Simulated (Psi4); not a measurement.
# SiH2SF2 (SMILES F[SiH](F)S): SVWN5/def2-SVPD

Aim: the vertical electron affinity of SiH2SF2 at SVWN5/def2-SVPD, from 2 runs. 

The calculation is run with Psi4 1.11.

1 further run of the same task is left out (set aside as unsound or not needed).

## (1) The molecule

SiH2SF2: 6 atoms, total charge 0, spin state singlet. SMILES: `F[SiH](F)S`. The coordinates come from a PBE0-D4/def2-TZVP relaxation. This is one conformer, not always the lowest.

Bond lengths: F1–Si2 1.585 Å, Si2–F3 1.585 Å, Si2–S4 2.104 Å, Si2–H5 1.470 Å, S4–H6 1.346 Å. Angles: F1–Si2–F3 105.3°, F1–Si2–S4 111.3°, F3–Si2–S4 111.3°, F1–Si2–H5 109.7°, F3–Si2–H5 109.7°, S4–Si2–H5 109.4°, Si2–S4–H6 93.3°.

## (2) A single-point energy at SVWN5/def2-SVPD

Contents of job.in:

```
memory 1600 MB

molecule geom {
  0 1
  F     -0.390100    -1.503700     0.703600
  Si     0.413300    -0.308900     0.041100
  F      0.491500    -0.663200    -1.501700
  S     -0.555100     1.532600     0.355800
  H      1.769100    -0.249400     0.605800
  H     -1.686500     1.128700    -0.250700
  symmetry c1
  no_reorient
  no_com
}

set basis def2-SVPD
set puream true
set e_convergence 1e-09
set d_convergence 1e-08
set scf_type pk
set dft_radial_points 99
set dft_spherical_points 590

E, wfn = energy('scf', dft_functional={"name": "SVWN5", "x_functionals": {"LDA_X": {}}, "c_functionals": {"LDA_C_VWN": {}}}, return_wfn=True)
oeprop(wfn, 'MAYER_INDICES', 'DIPOLE', 'LOWDIN_CHARGES')
```

Command:

```
$ psi4 -n 1 job.in job.out
```

job.out:

```text
[...]
  Running in c1 symmetry.
[...]
  Nuclear repulsion =  231.421512621891139
[...]
  Multiplicity = 1
[...]
  Nalpha       = 25
  Nbeta        = 25
[...]
    Number of basis functions: 113
[...]
   @RKS iter   1:  -884.43652699302254   -4.32762e-02   5.24488e-03 ADIIS/DIIS
[...]
   @RKS iter  11:  -884.57777048657294   -6.70752e-12   8.24511e-09 DIIS
[...]
    Orbital Energies [Eh]
    ---------------------
    Doubly Occupied:
       1A    -87.722737     2A    -65.217965     3A    -24.120315
       4A    -24.120244     5A     -7.670890     6A     -5.732181
       7A     -5.728887     8A     -5.722983     9A     -5.122976
      10A     -3.569755    11A     -3.568335    12A     -3.565362
      13A     -1.100434    14A     -1.078090    15A     -0.702084
      16A     -0.531179    17A     -0.464249    18A     -0.452673
      19A     -0.434789    20A     -0.406654    21A     -0.400726
      22A     -0.387108    23A     -0.358985    24A     -0.318335
      25A     -0.264600
[...]
  @RKS Final Energy:  -884.57777048657294
   => Energetics <=
    Nuclear Repulsion Energy =            231.4215126218911394
    One-Electron Energy =               -1690.6813034814611001
    Two-Electron Energy =                 639.1227635629168162
    DFT Exchange-Correlation Energy =     -64.4407431899198855
    Empirical Dispersion Energy =           0.0000000000000000
    VV10 Nonlocal Energy =                  0.0000000000000000
    Total Energy =                       -884.5777704865729447
[...]
 Multipole Moments:
 ------------------------------------------------------------------------------------
     Multipole            Electronic (a.u.)      Nuclear  (a.u.)        Total (a.u.)
 ------------------------------------------------------------------------------------
 L = 1.  Multiply by 2.5417464519 to convert [e a0] to [Debye]
 Dipole X            :          3.9699692           -3.9688028            0.0011664
 Dipole Y            :         -2.6745272            2.9748069            0.3002797
 Dipole Z            :          1.1723161           -1.0574907            0.1148253
 Magnitude           :                                                    0.3214874
[...]
```

Wall time 13 s (1 thread of Intel Xeon Platinum 8488C (Sapphire Rapids), shared host); peak memory 0.61 GiB.

## (3) The doublet anion: energy and forces at USVWN5/def2-SVPD

Contents of calc.py:

```python
import psi4

psi4.set_memory(1600000000)
psi4.set_num_threads(1)
psi4.set_output_file('f2h2ssi.out', False)

molecule = psi4.geometry("""
-1 2
F     -0.390100    -1.503700     0.703600
Si     0.413300    -0.308900     0.041100
F      0.491500    -0.663200    -1.501700
S     -0.555100     1.532600     0.355800
H      1.769100    -0.249400     0.605800
H     -1.686500     1.128700    -0.250700
symmetry c1
no_reorient
no_com
""")

psi4.set_options({
    'basis': 'def2-SVPD',
    'reference': 'uks',
    'puream': True,
    'e_convergence': 1e-09,
    'd_convergence': 1e-08,
    'scf_type': 'pk',
    'dft_radial_points': 99,
    'dft_spherical_points': 590,
    'maxiter': 200,
})

energy_value, wavefunction = psi4.gradient("scf", dft_functional={"name": "SVWN5", "x_functionals": {"LDA_X": {}}, "c_functionals": {"LDA_C_VWN": {}}}, return_wfn=True)
psi4.oeprop(wavefunction, "WIBERG_LOWDIN_INDICES", "QUADRUPOLE", "DIPOLE", title="SCF")
print('gradient / Eh bohr^-1')
print(energy_value.np.round(6))
print(f'energy = {wavefunction.energy():.10f} Eh')
for k, v in sorted(psi4.core.scalar_variables().items()):
    print(f'{k:45s} {v:18.10f}')
```

Command:

```
$ python calc.py
```

f2h2ssi.out, cut to the lines that bear on the results:

```text
[...]
  Running in c1 symmetry.
[...]
  Nuclear repulsion =  231.421512621891139
[...]
  Multiplicity = 2
[...]
  Nalpha       = 26
  Nbeta        = 25
[...]
    Number of basis functions: 113
[...]
   @UKS iter   1:  -884.25363438065028    1.39616e-01   6.37793e-03 ADIIS/DIIS
[...]
   @UKS iter  16:  -884.54133450526388   -1.81899e-12   4.83763e-09 DIIS
[...]
   @S^2 Observed:                7.503938016E-01
[...]
  @UKS Final Energy:  -884.54133450526388
   => Energetics <=
    Nuclear Repulsion Energy =            231.4215126218911394
    One-Electron Energy =               -1699.0644369570875369
    Two-Electron Energy =                 647.6947151637361912
    DFT Exchange-Correlation Energy =     -64.5931253338036981
    Empirical Dispersion Energy =           0.0000000000000000
    VV10 Nonlocal Energy =                  0.0000000000000000
    Total Energy =                       -884.5413345052638761
[...]
  -Total Gradient:
     Atom            X                  Y                   Z
    ------   -----------------  -----------------  -----------------
       1        0.012975264619     0.032241725758    -0.014461792985
       2        0.001156043505    -0.050405484194    -0.018758837982
       3       -0.006591478355     0.013587692844     0.034486544125
       4       -0.032941448745    -0.013858185741    -0.018456891460
       5       -0.012095525726     0.008503506500    -0.001592554388
       6        0.037526770256     0.009836183528     0.018759272833
[...]
 Multipole Moments:
 ------------------------------------------------------------------------------------
     Multipole            Electronic (a.u.)      Nuclear  (a.u.)        Total (a.u.)
 ------------------------------------------------------------------------------------
 L = 1.  Multiply by 2.5417464519 to convert [e a0] to [Debye]
 Dipole X            :          6.0125140           -3.9688028            2.0437112
 Dipole Y            :         -5.0796762            2.9748069           -2.1048694
 Dipole Z            :          1.0844385           -1.0574907            0.0269477
 Magnitude           :                                                    2.9339319
 L = 2.  Multiply by 1.3450342976 to convert [e a0^2] to [Debye ang]
 Quadrupole XX       :       -101.2691985           60.1344535          -41.1347450
 Quadrupole XY       :         60.8006909          -54.9886429            5.8120480
[...]
```

The script printed:

```text
gradient / Eh bohr^-1
[[ 0.012975  0.032242 -0.014462]
 [ 0.001156 -0.050405 -0.018759]
 [-0.006591  0.013588  0.034487]
 [-0.032941 -0.013858 -0.018457]
 [-0.012096  0.008504 -0.001593]
 [ 0.037527  0.009836  0.018759]]
energy = -884.5413345053 Eh
CURRENT ENERGY                                   -884.5413345053
CURRENT REFERENCE ENERGY                         -884.5413345053
DD SOLVATION ENERGY                                 0.0000000000
DFT FUNCTIONAL TOTAL ENERGY                      -884.5413345053
DFT TOTAL ENERGY                                 -884.5413345053
DFT VV10 ENERGY                                     0.0000000000
DFT XC ENERGY                                     -64.5931253338
GRID ELECTRONS ALPHA                               25.9999990348
GRID ELECTRONS BETA                                24.9999985260
GRID ELECTRONS TOTAL                               50.9999975608
NUCLEAR REPULSION ENERGY                          231.4215126219
ONE-ELECTRON ENERGY                             -1699.0644369571
PCM POLARIZATION ENERGY                             0.0000000000
PE ENERGY                                           0.0000000000
SCF ITERATION ENERGY                             -884.5413345053
SCF ITERATIONS                                     16.0000000000
SCF TOTAL ENERGY                                 -884.5413345053
TWO-ELECTRON ENERGY                               647.6947151637
XC GRID RADIAL POINTS                              99.0000000000
XC GRID SPHERICAL POINTS                          590.0000000000
XC GRID TOTAL POINTS                           337497.0000000000
```

Run time: 31 s. Hardware: 1 thread of Intel Xeon Platinum 8488C (Sapphire Rapids), shared host; peak memory 0.61 GiB.

## (4) Summary of results

At SVWN5/def2-SVPD:

| quantity | value |
| --- | --- |
| singlet SiH2SF2: total energy | -884.57777 Eh |
| singlet SiH2SF2: dipole moment | 0.82 D |
| singlet SiH2SF2: HOMO energy | -7.20 eV |
| singlet SiH2SF2: LUMO energy | -1.24 eV |
| singlet SiH2SF2: HOMO–LUMO gap | 5.96 eV |
| doublet anion: total energy | -884.54133 Eh |
| doublet anion: HOMO energy (highest over α and β) | 2.90 eV |
| doublet anion: LUMO energy (lowest over α and β) | 3.07 eV |
| doublet anion: ⟨S²⟩ | 0.750 |
| doublet anion: largest force on an atom | 2.766 eV/Å |
| vertical electron affinity (to the doublet anion) | -0.991 eV |

**Reading.** The anion lies 0.99 eV (22.9 kcal/mol) above the neutral: the electron isn't bound at this level, and such a value depends on the basis. The HOMO (doublet anion) lies at positive energy, 2.90 eV, as semi-local functionals often give for anions; only total energies tell whether the electron is bound.
